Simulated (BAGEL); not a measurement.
**CH4F2Ge (SMILES F[CH2][GeH2][F]): levels of theory compared**

Wanted: a comparison of 3 runs (HF/STO-3G, HF/3-21G, HF/cc-pVDZ) of CH4F2Ge. 

Program for the calculation: BAGEL 1.2.2.

### 1 Starting point

The species is CH4F2Ge (8 atoms), meant as a singlet with charge 0. SMILES: `F[CH2][GeH2][F]`. The C2–H6 distance was set to 1.421 Å, away from the relaxed value.

Bond lengths: F1–C2 1.376 Å, C2–Ge3 1.998 Å, Ge3–F4 1.747 Å, C2–H5 1.091 Å, Ge3–H7 1.505 Å, Ge3–H8 1.498 Å. Angles: F1–C2–Ge3 107.9°, C2–Ge3–F4 104.0°, F1–C2–H5 107.0°, Ge3–C2–H5 113.6°, C2–Ge3–H7 116.6°, C2–Ge3–H8 113.7°, F4–Ge3–H7 101.7°, F4–Ge3–H8 103.0°, H7–Ge3–H8 115.2°. A long bond or contact: C2–H6 1.421 Å.

### 2 A single-point energy at HF/STO-3G (density fitting with qzvpp-jkfit) (run 1)

job.json

```json
{ "bagel" : [

{
  "title" : "molecule",
  "basis" : "sto-3g",
  "df_basis" : "qzvpp-jkfit",
  "angstrom" : true,
  "geometry" : [
    { "atom" : "F", "xyz" : [      -1.569487,       1.168652,       0.420513 ] },
    { "atom" : "C", "xyz" : [      -0.225787,       0.961892,       0.209763 ] },
    { "atom" : "Ge", "xyz" : [       0.160773,      -0.966958,       0.557453 ] },
    { "atom" : "F", "xyz" : [       0.355063,      -1.653328,      -1.037797 ] },
    { "atom" : "H", "xyz" : [       0.309363,       1.642202,       0.874483 ] },
    { "atom" : "H", "xyz" : [       0.047660,       1.304340,      -1.141870 ] },
    { "atom" : "H", "xyz" : [       1.488483,      -1.285068,       1.190783 ] },
    { "atom" : "H", "xyz" : [      -1.007747,      -1.724868,       1.109873 ] }
  ]
},

{
  "title" : "hf",
  "charge" : 0
},

{
  "title" : "print",
  "file" : "orbitals.molden",
  "orbitals" : true
}

]}
```

Run with:

```bash
$ BAGEL_NUM_THREADS=1 BAGEL job.json > job.out
```

The program printed:

```text
* using 1 threads per process

  ===============================================================
  ===============================================================

  *** Geometry ***

  { "atom" : "F", "xyz" : [     -2.965901,      2.208432,      0.794654 ] },
  { "atom" : "C", "xyz" : [     -0.426676,      1.817712,      0.396395 ] },
  { "atom" : "Ge", "xyz" : [      0.303817,     -1.827286,      1.053433 ] },
  { "atom" : "F", "xyz" : [      0.670972,     -3.124337,     -1.961152 ] },
  { "atom" : "H", "xyz" : [      0.584611,      3.103312,      1.652533 ] },
  { "atom" : "H", "xyz" : [      0.090064,      2.464845,     -2.157822 ] },
  { "atom" : "H", "xyz" : [      2.812825,     -2.428427,      2.250254 ] },
  { "atom" : "H", "xyz" : [     -1.904366,     -3.259528,      2.097356 ] },

  Number of auxiliary basis functions:      567

  Since a DF basis is specified, we compute 2- and 3-index integrals:
    o Being stored without compression. Storage requirement is 0.006 GB

  Number of basis functions:       37
  Number of electrons      :       60

    * METHOD: MOLECULE                             0.22

  *** RHF ***

  === Nuclear Repulsion ===
   292.6022564005

      * DIIS with orbital gradients will be used.

  === RHF iteration (sto-3g) ===
      0      -2287.38760454          0.01547467           0.04
      1      -2287.50184194          0.00489712           0.03
      2      -2287.51265966          0.00116442           0.03
      3      -2287.51381927          0.00023204           0.03
      4      -2287.51387188          0.00004017           0.03
      5      -2287.51387325          0.00000487           0.03
      6      -2287.51387327          0.00000102           0.03
      7      -2287.51387327          0.00000034           0.03
      8      -2287.51387327          0.00000009           0.03
      9      -2287.51387327          0.00000003           0.03
     10      -2287.51387327          0.00000001           0.03
    * SCF iteration converged.

    * Permanent dipole moment:
           (   -0.337053,    -0.136036,    -0.612908) a.u.

    * METHOD: HF                                   0.49

    * METHOD: PRINT                                0.00

  ===============================================================
```

Run time: 0.88 s. Hardware: 1 thread of Arm Neoverse V2, shared host; peak memory 0.08 GiB.

### 3 The energy at HF/3-21G (density fitting with qzvpp-jkfit) (run 2)

input.json

```json
{ "bagel": [

{
  "title": "molecule",
  "basis": "3-21g",
  "df_basis": "qzvpp-jkfit",
  "angstrom": "true",
  "geometry": [
    { "atom": "F", "xyz": [   -1.569487,    1.168652,    0.420513 ] },
    { "atom": "C", "xyz": [   -0.225787,    0.961892,    0.209763 ] },
    { "atom": "Ge", "xyz": [    0.160773,   -0.966958,    0.557453 ] },
    { "atom": "F", "xyz": [    0.355063,   -1.653328,   -1.037797 ] },
    { "atom": "H", "xyz": [    0.309363,    1.642202,    0.874483 ] },
    { "atom": "H", "xyz": [    0.047660,    1.304340,   -1.141870 ] },
    { "atom": "H", "xyz": [    1.488483,   -1.285068,    1.190783 ] },
    { "atom": "H", "xyz": [   -1.007747,   -1.724868,    1.109873 ] }
  ]
},
{
  "title": "hf",
  "charge": 0
},
{
  "title": "print",
  "file": "orbitals.molden",
  "orbitals": "true"
}

]}
```

Run with:

```bash
$ BAGEL_NUM_THREADS=1 BAGEL input.json > input.out
```

The program printed:

```text
* using 1 threads per process

  ===============================================================
  ===============================================================

  *** Geometry ***

  { "atom" : "F", "xyz" : [     -2.965901,      2.208432,      0.794654 ] },
  { "atom" : "C", "xyz" : [     -0.426676,      1.817712,      0.396395 ] },
  { "atom" : "Ge", "xyz" : [      0.303817,     -1.827286,      1.053433 ] },
  { "atom" : "F", "xyz" : [      0.670972,     -3.124337,     -1.961152 ] },
  { "atom" : "H", "xyz" : [      0.584611,      3.103312,      1.652533 ] },
  { "atom" : "H", "xyz" : [      0.090064,      2.464845,     -2.157822 ] },
  { "atom" : "H", "xyz" : [      2.812825,     -2.428427,      2.250254 ] },
  { "atom" : "H", "xyz" : [     -1.904366,     -3.259528,      2.097356 ] },

  Number of auxiliary basis functions:      567

  Since a DF basis is specified, we compute 2- and 3-index integrals:
    o Being stored without compression. Storage requirement is 0.015 GB

  Number of basis functions:       57
  Number of electrons      :       60

    * METHOD: MOLECULE                             0.22

  *** RHF ***

  === Nuclear Repulsion ===
   292.6022564005

      * DIIS with orbital gradients will be used.

  === RHF iteration (3-21g) ===
      0      -2302.93714266          0.02358936           0.06
      1      -2303.05202091          0.01437309           0.05
      2      -2303.09889357          0.00132876           0.05
      3      -2303.09984183          0.00034155           0.05
      4      -2303.09989125          0.00011535           0.05
      5      -2303.09989973          0.00002514           0.05
      6      -2303.09990011          0.00000890           0.05
      7      -2303.09990013          0.00000206           0.05
      8      -2303.09990013          0.00000050           0.05
      9      -2303.09990013          0.00000023           0.05
     10      -2303.09990013          0.00000005           0.05
     11      -2303.09990013          0.00000002           0.06
     12      -2303.09990013          0.00000001           0.06
    * SCF iteration converged.

    * Permanent dipole moment:
           (   -0.637396,    -0.361141,    -0.983563) a.u.

    * METHOD: HF                                   0.86

    * METHOD: PRINT                                0.01

  ===============================================================
```

Run time: 1.2 s. Hardware: 1 thread of Arm Neoverse V2, shared host; peak memory 0.1 GiB.

### 4 The energy at HF/cc-pVDZ (density fitting with qzvpp-jkfit) (run 3)

input.json

```json
{ "bagel" : [

{
  "title" : "molecule",
  "basis" : "cc-pvdz.json",
  "df_basis" : "qzvpp-jkfit",
  "angstrom" : "true",
  "geometry" : [
    { "atom" : "F", "xyz" : [   -1.569487,    1.168652,    0.420513 ] },
    { "atom" : "C", "xyz" : [   -0.225787,    0.961892,    0.209763 ] },
    { "atom" : "Ge", "xyz" : [    0.160773,   -0.966958,    0.557453 ] },
    { "atom" : "F", "xyz" : [    0.355063,   -1.653328,   -1.037797 ] },
    { "atom" : "H", "xyz" : [    0.309363,    1.642202,    0.874483 ] },
    { "atom" : "H", "xyz" : [    0.047660,    1.304340,   -1.141870 ] },
    { "atom" : "H", "xyz" : [    1.488483,   -1.285068,    1.190783 ] },
    { "atom" : "H", "xyz" : [   -1.007747,   -1.724868,    1.109873 ] }
  ]
},
{
  "title" : "hf"
},
{
  "title" : "print",
  "file" : "orbitals.molden",
  "orbitals" : "true"
}

]}
```

The basis set cc-pVDZ is read from a file made from the Basis Set Exchange's data (not shown).

Run with:

```bash
$ BAGEL_NUM_THREADS=1 BAGEL input.json > input.out
```

The program printed:

```text
* using 1 threads per process

  ===============================================================
  ===============================================================

  *** Geometry ***

  { "atom" : "F", "xyz" : [     -2.965901,      2.208432,      0.794654 ] },
  { "atom" : "C", "xyz" : [     -0.426676,      1.817712,      0.396395 ] },
  { "atom" : "Ge", "xyz" : [      0.303817,     -1.827286,      1.053433 ] },
  { "atom" : "F", "xyz" : [      0.670972,     -3.124337,     -1.961152 ] },
  { "atom" : "H", "xyz" : [      0.584611,      3.103312,      1.652533 ] },
  { "atom" : "H", "xyz" : [      0.090064,      2.464845,     -2.157822 ] },
  { "atom" : "H", "xyz" : [      2.812825,     -2.428427,      2.250254 ] },
  { "atom" : "H", "xyz" : [     -1.904366,     -3.259528,      2.097356 ] },

  Number of auxiliary basis functions:      567

  Since a DF basis is specified, we compute 2- and 3-index integrals:
    o Being stored without compression. Storage requirement is 0.036 GB

  Number of basis functions:       89
  Number of electrons      :       60

    * METHOD: MOLECULE                             0.30

  *** RHF ***

  === Nuclear Repulsion ===
   292.6022564005

      * DIIS with orbital gradients will be used.

  === RHF iteration (cc-pvdz.json) ===
      0      -2314.15918768          0.01392735           0.10
      1      -2314.30019223          0.00951082           0.09
      2      -2314.38313110          0.00112210           0.09
      3      -2314.38462657          0.00031188           0.09
      4      -2314.38471461          0.00007378           0.09
      5      -2314.38472252          0.00002438           0.09
      6      -2314.38472335          0.00001053           0.09
      7      -2314.38472348          0.00000312           0.09
      8      -2314.38472350          0.00000132           0.09
      9      -2314.38472350          0.00000033           0.09
     10      -2314.38472350          0.00000008           0.09
     11      -2314.38472350          0.00000003           0.09
     12      -2314.38472350          0.00000001           0.09
     13      -2314.38472350          0.00000000           0.09
    * SCF iteration converged.

    * Permanent dipole moment:
           (   -0.538767,    -0.383791,    -0.956616) a.u.

    * METHOD: HF                                   1.49

    * METHOD: PRINT                                0.01

  ===============================================================
```

Wall time 2 s (1 thread of Arm Neoverse V2, shared host); peak memory 0.15 GiB.

### 5 Overview of the runs

```csv
run,level,energy (Eh),dipole moment (D),HOMO energy (eV),LUMO energy (eV),wall time
1,HF/STO-3G (density fitting with qzvpp-jkfit),-2287.513873,1.81,-9.03,9.73,0.88 s
2,HF/3-21G (density fitting with qzvpp-jkfit),-2303.099900,3.12,-11.85,3.18,1.2 s
3,HF/cc-pVDZ (density fitting with qzvpp-jkfit),-2314.384723,2.96,-12.01,2.87,2 s
```

### 6 What came out

| quantity | value |
| --- | --- |
| run 3: total energy | -2314.38472 Eh |
| run 3: dipole moment | 2.96 D |
| run 3: HOMO energy | -12.01 eV |
| run 3: LUMO energy | 2.87 eV |
| run 3: HOMO–LUMO gap | 14.89 eV |

**Reading.** The dipole moment (its size) runs from 1.81 D (HF/STO-3G) to 3.12 D (HF/3-21G). The HOMO–LUMO gap runs from 14.89 eV (HF/cc-pVDZ) to 18.76 eV (HF/STO-3G). In run 1 the basis is minimal, so the values are rough. All runs together took 4.1 s, the longest 2 s.
